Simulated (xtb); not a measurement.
# One shape, several levels: triplet ZnP2H6Cl2

We compute a comparison of 3 runs (GFN2-xTB, GFN0-xTB, GFN1-xTB) of triplet ZnP2H6Cl2. 

Program for the calculation: xtb 6.7.1.

1 further run of the same task is left out (set aside as unsound or not needed).

### Step 1. Starting point

The species is ZnP2H6Cl2 (11 atoms), meant as a triplet with charge 0. As SMILES of the parent species, `[PH3]->[Zn](<-[PH3])([Cl])[Cl]`. Geometry: a GFN2-xTB relaxation, a rough one for these elements and not checked as a minimum. That shape belongs to the parent species and isn't relaxed for this state.

Bond lengths: Zn1–Cl2 2.184 Å, Zn1–Cl3 2.188 Å, P4–H5 1.379 Å, P4–H6 1.379 Å, P4–H7 1.379 Å, P8–H9 1.380 Å, P8–H10 1.378 Å, P8–H11 1.379 Å. Angles: Cl2–Zn1–Cl3 147.7°, H5–P4–H6 95.2°, H5–P4–H7 95.8°, H6–P4–H7 95.3°, H9–P8–H10 95.2°, H9–P8–H11 95.8°, H10–P8–H11 95.2°.

### Step 2. Energy and gradient at GFN2-xTB (run 1)

The input, mol.coord:

```
$coord
      2.360305724180     -0.001228321981      1.712280841523  zn
      1.057056102332      0.160343261674      5.624599734597  cl
      5.559801025784     -0.130485588905     -0.902816656040  cl
     -0.583528530023      3.718886526957     -0.416004309075  p
     -1.008452346407      3.930573647438     -2.978548523113  h
      0.131808397193      6.202742545165     -0.088798230596  h
     -3.064077527513      4.087912244574      0.291509151985  h
     -0.593827537402     -3.728675308283     -0.384370293749  p
     -3.099793351269     -4.148855912093      0.198402345824  h
      0.137345294738     -6.211359696294     -0.088873819641  h
     -0.896618354351     -3.879853398253     -2.967380241716  h
$end
```

Command:

```
$ xtb mol.coord --grad --uhf 2 --parallel 1 > xtb.out 2> xtb.err
```

Standard output:

```text
* xtb version 6.7.1
[...]
          :  # basis functions                  50          :
[...]
          :  # electrons                        32          :
[...]
          :  Hamiltonian                  GFN2-xTB          :
[...]
          :  net charge                          0          :
          :  unpaired electrons                  2          :
[...]
   *** convergence criteria satisfied after 26 iterations ***
[...]
         ::                     SUMMARY                     ::
         :::::::::::::::::::::::::::::::::::::::::::::::::::::
         :: total energy             -17.628411834780 Eh    ::
         :: gradient norm              0.079863384813 Eh/a0 ::
         :: HOMO-LUMO gap              0.233164952435 eV    ::
         ::.................................................::
         :: SCC energy               -17.693337633257 Eh    ::
         :: -> isotropic ES            0.052709628941 Eh    ::
         :: -> anisotropic ES         -0.000743543144 Eh    ::
         :: -> anisotropic XC          0.001191922847 Eh    ::
         :: -> dispersion             -0.009704622552 Eh    ::
         :: repulsion energy           0.064925798477 Eh    ::
         :: add. restraining           0.000000000000 Eh    ::
         :: total charge              -0.000000000000 e     ::
         :::::::::::::::::::::::::::::::::::::::::::::::::::::
[...]
        17        0.9883           -0.2358665              -6.4183 (HOMO)
        18        0.0101           -0.2272979              -6.1851 (LUMO)
[...]
          | TOTAL ENERGY              -17.628411834780 Eh   |
          | GRADIENT NORM               0.079863384813 Eh/α |
          | HOMO-LUMO GAP               0.233164952435 eV   |
           -------------------------------------------------
[...]
```

Standard error:

```text
normal termination of xtb
```

It took 0.039 s on 1 thread of Arm Neoverse V1, shared host.

### Step 3. Energy and forces at GFN0-xTB (run 2)

The input, input.inp:

```
$chrg 0
$spin 2
$end
```

The input, start.xyz:

```xyz
11
start
Zn     1.24902000    -0.00065000     0.90610000
Cl     0.55937000     0.08485000     2.97641000
Cl     2.94212000    -0.06905000    -0.47775000
P     -0.30879000     1.96795000    -0.22014000
H     -0.53365000     2.07997000    -1.57618000
H      0.06975000     3.28235000    -0.04699000
H     -1.62144000     2.16323000     0.15426000
P     -0.31424000    -1.97313000    -0.20340000
H     -1.64034000    -2.19548000     0.10499000
H      0.07268000    -3.28691000    -0.04703000
H     -0.47447000    -2.05313000    -1.57027000
```

Command:

```
$ xtb start.xyz --gfn 0 --input input.inp --grad | tee xtb.out
```

Standard output:

```text
* xtb version 6.7.1
[...]
          :  # basis functions                  56          :
[...]
          :  # electrons                        32          :
[...]
 Zeroth order Hamiltonian       ...        0 min,  0.001 sec ( 13.754%)
[...]
         ::                     SUMMARY                     ::
         :::::::::::::::::::::::::::::::::::::::::::::::::::::
         :: total energy             -17.519211741359 Eh    ::
         :: gradient norm              0.080909654232 Eh/a0 ::
         :: HOMO-LUMO gap              0.204897333557 eV    ::
         ::.................................................::
         :: H0 energy                -17.546237024508 Eh    ::
         :: repulsion energy           0.082288871742 Eh    ::
         :: electrostat energy        -0.051233627497 Eh    ::
         :: -> Gsolv                   0.000000000000 Eh    ::
         ::    -> Gsasa                0.000000000000 Eh    ::
         ::    -> Gshift               0.000000000000 Eh    ::
         :: dispersion energy         -0.004029961096 Eh    ::
         :: short-range corr.          0.000000000000 Eh    ::
         :: add. restraining           0.000000000000 Eh    ::
         :: total charge              -0.000000000000 e     ::
         :::::::::::::::::::::::::::::::::::::::::::::::::::::
[...]
        17        0.9806           -0.2164742              -5.8906 (HOMO)
        18        0.0180           -0.2089443              -5.6857 (LUMO)
[...]
          | TOTAL ENERGY              -17.519211741359 Eh   |
          | GRADIENT NORM               0.080909654232 Eh/α |
          | HOMO-LUMO GAP               0.204897333557 eV   |
           -------------------------------------------------
[...]
```

Standard error:

```text
normal termination of xtb
```

Wall time 0.027 s (1 thread of Arm Neoverse V1, shared host).

### Step 4. Energy and forces at GFN1-xTB (run 3)

The input, start.xyz:

```xyz
11
Cl2H6P2Zn
Zn     1.24902    -0.00065     0.90610
Cl     0.55937     0.08485     2.97641
Cl     2.94212    -0.06905    -0.47775
P     -0.30879     1.96795    -0.22014
H     -0.53365     2.07997    -1.57618
H      0.06975     3.28235    -0.04699
H     -1.62144     2.16323     0.15426
P     -0.31424    -1.97313    -0.20340
H     -1.64034    -2.19548     0.10499
H      0.07268    -3.28691    -0.04703
H     -0.47447    -2.05313    -1.57027
```

Command:

```
$ xtb --grad -u 2 --gfn 1 --json -- start.xyz > run.log
```

Standard output:

```text
* xtb version 6.7.1
[...]
          :  # basis functions                  56          :
[...]
          :  # electrons                        32          :
[...]
          :  Hamiltonian                  GFN1-xTB          :
[...]
          :  net charge                          0          :
          :  unpaired electrons                  2          :
[...]
   *** convergence criteria satisfied after 16 iterations ***
[...]
         ::                     SUMMARY                     ::
         :::::::::::::::::::::::::::::::::::::::::::::::::::::
         :: total energy             -17.715030591337 Eh    ::
         :: gradient norm              0.080786904689 Eh/a0 ::
         :: HOMO-LUMO gap              0.675263202598 eV    ::
         ::.................................................::
         :: SCC energy               -17.777027499926 Eh    ::
         :: -> electrostatic           0.011939872528 Eh    ::
         :: repulsion energy           0.067873707419 Eh    ::
         :: dispersion energy         -0.005876798830 Eh    ::
         :: halogen bond corr.         0.000000000000 Eh    ::
         :: add. restraining           0.000000000000 Eh    ::
         :: total charge              -0.000000000000 e     ::
         :::::::::::::::::::::::::::::::::::::::::::::::::::::
[...]
        17        1.0000           -0.2359796              -6.4213 (HOMO)
        18        0.0000           -0.2111642              -5.7461 (LUMO)
[...]
          | TOTAL ENERGY              -17.715030591337 Eh   |
          | GRADIENT NORM               0.080786904689 Eh/α |
          | HOMO-LUMO GAP               0.675263202598 eV   |
           -------------------------------------------------
[...]
```

Standard error:

```text
normal termination of xtb
```

Wall time 0.043 s (1 thread of Arm Neoverse V1, shared host).

### Step 5. Overview of the runs

```csv
run,level,energy (Eh),dipole moment (D),HOMO energy (eV),LUMO energy (eV),wall time
1,GFN2-xTB,-17.628412,3.25,-6.42,-6.19,0.039 s
2,GFN0-xTB,-17.519212,5.51,-5.89,-5.69,0.027 s
3,GFN1-xTB,-17.715031,6.10,-6.42,-5.75,0.043 s
```

### Step 6. Summary of results

| quantity | value |
| --- | --- |
| run 3: total energy | -17.71503 Eh |
| run 3: dipole moment | 6.10 D |
| run 3: HOMO energy (partly filled) | -6.42 eV |
| run 3: LUMO energy | -5.75 eV |
| run 3: dispersion energy | -15.43 kJ/mol |
| run 3: largest force on an atom | 2.831 eV/Å |

The dipole moment (its size) runs from 3.25 D (GFN2-xTB) to 6.10 D (GFN1-xTB). Force-field and semi-empirical energies have zeros of their own, so their totals don't compare. All runs together took 0.11 s, the longest 0.043 s.
